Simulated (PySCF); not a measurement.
# KBe: changing the method, part 2 of 2

PySCF 2.14.0; each run moves one setting of the base script, with the edits that it forces.

### Step 4. EOM-IP

Run 2 changes step after the SCF: casscf → eomip; frozen orbitals: none → 5; number of roots: none → 4.

input.py reads:

```python
from pyscf import gto, scf, cc

mol = gto.M(
    atom='K 0 0 0; Be 0 0 2.76',
    basis='sto-3g',
    charge=0,
    spin=1,
    verbose=4,
)
mf = scf.ROHF(mol)
mf.kernel()
mycc = cc.CCSD(mf, frozen=5)
mycc.kernel()
e = mycc.ipccsd(nroots=4)[0]
print('roots (eV) =', (e*27.211386).round(3))
mf.dip_moment()
print('orbital energies (hartree):', mf.mo_energy[..., max(0, mol.nelec[1]-3):mol.nelec[0]+3].round(4))
```

Launch:

```
OMP_NUM_THREADS=1 python input.py
```

What it wrote:

```text
[... 36 set-up lines left out, the same as in an earlier log ...]
init E= -607.099686047075
  HOMO = 0.02939946000935  LUMO = 0.127654681083785  gap/eV = 2.67366
cycle= 1 E= -607.422794055955  delta_E= -0.323  |g|= 0.0451  |ddm|= 1.23
  HOMO = 0.0601376381236942  LUMO = 0.225016132503561  gap/eV = 4.48657
cycle= 2 E= -607.424661365604  delta_E= -0.00187  |g|= 0.0135  |ddm|= 0.152
  HOMO = 0.0586291271062146  LUMO = 0.234377289671374  gap/eV = 4.78235
cycle= 3 E= -607.425097705535  delta_E= -0.000436  |g|= 0.00771  |ddm|= 0.0572
  HOMO = 0.0596704897398843  LUMO = 0.240657455811433  gap/eV = 4.92491
cycle= 4 E= -607.425672319643  delta_E= -0.000575  |g|= 0.00543  |ddm|= 0.106
  HOMO = 0.063119444639245  LUMO = 0.246797492991597  gap/eV = 4.99813
cycle= 5 E= -607.42646845587  delta_E= -0.000796  |g|= 0.00366  |ddm|= 0.21
  HOMO = 0.0685211393827334  LUMO = 0.244131620568993  gap/eV = 4.77860
cycle= 6 E= -607.427100022608  delta_E= -0.000632  |g|= 0.00316  |ddm|= 0.265
  HOMO = 0.067540015633381  LUMO = 0.246812022374583  gap/eV = 4.87824
cycle= 7 E= -607.427048415168  delta_E= 5.16e-05  |g|= 0.00418  |ddm|= 0.0176
  HOMO = 0.0739794521973842  LUMO = 0.236191045380896  gap/eV = 4.41400
cycle= 8 E= -607.427101951291  delta_E= -5.35e-05  |g|= 0.00324  |ddm|= 0.275
  HOMO = 0.0697314449565922  LUMO = 0.236812894120808  gap/eV = 4.54652
cycle= 9 E= -607.427180453963  delta_E= -7.85e-05  |g|= 0.00189  |ddm|= 0.217
  HOMO = 0.0707193921634156  LUMO = 0.236670865593049  gap/eV = 4.51577
cycle= 10 E= -607.427233843802  delta_E= -5.34e-05  |g|= 0.000951  |ddm|= 0.0507
  HOMO = 0.0710805297643006  LUMO = 0.236465387636768  gap/eV = 4.50035
cycle= 11 E= -607.427244470588  delta_E= -1.06e-05  |g|= 0.000623  |ddm|= 0.0183
  HOMO = 0.0715495098492647  LUMO = 0.236361208778209  gap/eV = 4.48475
cycle= 12 E= -607.427251092188  delta_E= -6.62e-06  |g|= 7.26e-06  |ddm|= 0.0279
  HOMO = 0.0715620098151754  LUMO = 0.236369120360934  gap/eV = 4.48463
cycle= 13 E= -607.427251091917  delta_E= 2.72e-10  |g|= 6.05e-06  |ddm|= 0.000585
  HOMO = 0.0715621240169357  LUMO = 0.236362621070709  gap/eV = 4.48445
Extra cycle  E= -607.427251092188  delta_E= -2.71e-10  |g|= 5.4e-06  |ddm|= 6.69e-05
converged SCF energy = -607.427251092188

WARN: RCCSD method does not support ROHF method. ROHF object is converted to UHF object and UCCSD method is called.

******** <class 'pyscf.cc.uccsd.UCCSD'> ********
CC2 = 0
CCSD nocc = (np.int64(7), np.int64(6)), nmo = (13, 13)
frozen orbitals 5
max_cycle = 50
direct = 0
conv_tol = 1e-07
conv_tol_normt = 1e-06
diis_space = 6
diis_start_cycle = 0
diis_start_energy_diff = 1e+09
Init t2, MP2 energy = -0.0351855280237767
Init E_corr(UCCSD) = -0.0374274757665011
cycle = 1  E_corr(UCCSD) = -0.0489057109184788  dE = -0.0114782352  norm(t1,t2) = 0.0869345
cycle = 2  E_corr(UCCSD) = -0.0546677132667596  dE = -0.00576200235  norm(t1,t2) = 0.0550722
cycle = 3  E_corr(UCCSD) = -0.0623513969427936  dE = -0.00768368368  norm(t1,t2) = 0.0396665
cycle = 4  E_corr(UCCSD) = -0.0629773795637703  dE = -0.000625982621  norm(t1,t2) = 0.0184956
cycle = 5  E_corr(UCCSD) = -0.0638245023106776  dE = -0.000847122747  norm(t1,t2) = 0.00615507
cycle = 6  E_corr(UCCSD) = -0.0637068887797774  dE = 0.000117613531  norm(t1,t2) = 0.00224021
cycle = 7  E_corr(UCCSD) = -0.0636735319077844  dE = 3.3356872e-05  norm(t1,t2) = 0.000816739
cycle = 8  E_corr(UCCSD) = -0.0637104013785157  dE = -3.68694707e-05  norm(t1,t2) = 0.000361218
cycle = 9  E_corr(UCCSD) = -0.0637107724405942  dE = -3.71062079e-07  norm(t1,t2) = 0.000141141
cycle = 10  E_corr(UCCSD) = -0.0637092073553124  dE = 1.56508528e-06  norm(t1,t2) = 5.90868e-05
cycle = 11  E_corr(UCCSD) = -0.0637090336915134  dE = 1.73663799e-07  norm(t1,t2) = 2.03844e-05
cycle = 12  E_corr(UCCSD) = -0.0637091386923427  dE = -1.05000829e-07  norm(t1,t2) = 1.05117e-05
cycle = 13  E_corr(UCCSD) = -0.0637091534472924  dE = -1.47549497e-08  norm(t1,t2) = 3.21073e-06
cycle = 14  E_corr(UCCSD) = -0.0637091229796039  dE = 3.04676885e-08  norm(t1,t2) = 1.11201e-06
cycle = 15  E_corr(UCCSD) = -0.0637091254088214  dE = -2.42921752e-09  norm(t1,t2) = 4.13235e-07
UCCSD converged
E(UCCSD) = -607.4909602175971  E_corr = -0.06370912540882141

******** <class 'pyscf.cc.eom_uccsd.EOMIP'> ********
max_space = 20
max_cycle = 50
conv_tol = 1e-07
partition = None
EOM-CCSD root 0 E = 0.06682682612577023  qpwt = 0.948016  conv = True
EOM-CCSD root 1 E = 0.1750037150311443  qpwt = 0.704862  conv = True
EOM-CCSD root 2 E = 0.1876617847811686  qpwt = 0.494356  conv = True
EOM-CCSD root 3 E = 0.1985314640204798  qpwt = 1.71449e-06  conv = True
roots (eV) = [1.818 4.762 5.107 5.402]
Dipole moment(X, Y, Z, Debye): -0.00000,  0.00000, -4.63012
orbital energies (hartree): [-0.8758 -0.8746 -0.1932  0.0716  0.2364  0.2631  0.2631]
```

Wall time 1.4 s (1 thread of Intel Xeon Platinum 8259CL at 2.50GHz, shared host).

Result: E(SCF) = -607.427251 Eh (no change), 13 cycles, E(CCSD) − E(SCF) = -0.06371 Eh, μ = 4.63 D, ionisation roots 1.818, 4.762, 5.107, 5.402 eV.

### Step 5. CISD

Run 3 changes step after the SCF: casscf → cisd; frozen orbitals: none → 5.

input.py reads:

```python
from pyscf import gto, scf, ci

mol = gto.M(
    atom='K 0 0 0; Be 0 0 2.76',
    basis='sto-3g',
    charge=0,
    spin=1,
    verbose=4,
)
mf = scf.ROHF(mol)
mf.kernel()
ci.CISD(mf, frozen=5).kernel()
mf.dip_moment()
print('orbital energies (hartree):', mf.mo_energy[..., max(0, mol.nelec[1]-3):mol.nelec[0]+3].round(4))
```

Launch:

```
OMP_NUM_THREADS=1 python input.py
```

What it wrote, cut to the lines that bear on the results:

```text
[lines on the frontier levels of each cycle are left out]
[... 36 set-up lines left out, the same as in an earlier log ...]
init E= -607.099686047075
cycle= 1 E= -607.422794055955  delta_E= -0.323  |g|= 0.0451  |ddm|= 1.23
cycle= 2 E= -607.424661365604  delta_E= -0.00187  |g|= 0.0135  |ddm|= 0.152
cycle= 3 E= -607.425097705535  delta_E= -0.000436  |g|= 0.00771  |ddm|= 0.0572
cycle= 4 E= -607.425672319643  delta_E= -0.000575  |g|= 0.00543  |ddm|= 0.106
cycle= 5 E= -607.42646845587  delta_E= -0.000796  |g|= 0.00366  |ddm|= 0.21
cycle= 6 E= -607.427100022608  delta_E= -0.000632  |g|= 0.00316  |ddm|= 0.265
cycle= 7 E= -607.427048415168  delta_E= 5.16e-05  |g|= 0.00418  |ddm|= 0.0176
cycle= 8 E= -607.427101951291  delta_E= -5.35e-05  |g|= 0.00324  |ddm|= 0.275
cycle= 9 E= -607.427180453963  delta_E= -7.85e-05  |g|= 0.00189  |ddm|= 0.217
cycle= 10 E= -607.427233843802  delta_E= -5.34e-05  |g|= 0.000951  |ddm|= 0.0507
cycle= 11 E= -607.427244470588  delta_E= -1.06e-05  |g|= 0.000623  |ddm|= 0.0183
cycle= 12 E= -607.427251092188  delta_E= -6.62e-06  |g|= 7.26e-06  |ddm|= 0.0279
cycle= 13 E= -607.427251091917  delta_E= 2.72e-10  |g|= 6.05e-06  |ddm|= 0.000585
Extra cycle  E= -607.427251092188  delta_E= -2.71e-10  |g|= 5.4e-06  |ddm|= 6.69e-05
converged SCF energy = -607.427251092188

WARN: RCISD method does not support ROHF method. ROHF object is converted to UHF object and UCISD method is called.

******** <class 'pyscf.ci.ucisd.UCISD'> ********
CISD nocc = (np.int64(7), np.int64(6)), nmo = (13, 13)
frozen orbitals 5
max_cycle = 50
direct = 0
conv_tol = 1e-09
max_cycle = 50
max_space = 12
lindep = 0
nroots = 1
Init t2, MP2 energy = -0.0351855280237767
UCISD converged
E(UCISD) = -607.4871705396655  E_corr = -0.05991944747724014
Dipole moment(X, Y, Z, Debye): -0.00000,  0.00000, -4.63012
orbital energies (hartree): [-0.8758 -0.8746 -0.1932  0.0716  0.2364  0.2631  0.2631]
```

It took 1.3 s on 1 thread of Intel Xeon Platinum 8259CL at 2.50GHz, shared host.

This run: E(SCF) = -607.427251 Eh (no change), 13 cycles, E(CISD) − E(SCF) = -0.05992 Eh, μ = 4.63 D (of the SCF density).

### Step 6. All runs together

The summary covers parts 1 to 2.

| run | E(SCF) (hartree) | from base (eV) | cycles | SCF dipole (D) | after the SCF |
| --- | --- | --- | --- | --- | --- |
| base | -607.427251 | 0 | 13 | 4.63 | CASSCF correlation -0.940 eV |
| pbe0 (ROKS) | -608.040757 | not comparable | 9 | 3.40 | n/a |
| EOM-IP | -607.427251 | 0.0000 | 13 | 4.63 | CCSD correlation -1.734 eV, core frozen, first root 1.82 eV |
| CISD | -607.427251 | 0.0000 | 13 | 4.63 | CISD correlation -1.630 eV, core frozen |

Wall time on 1 thread of Intel Xeon Platinum 8259CL at 2.50GHz, shared host, start-up included: base 4.1 s; pbe0 (ROKS) 2.2 s; EOM-IP 1.4 s; CISD 1.3 s.

Total energies of different functionals can't be compared with each other; differences within one functional can.
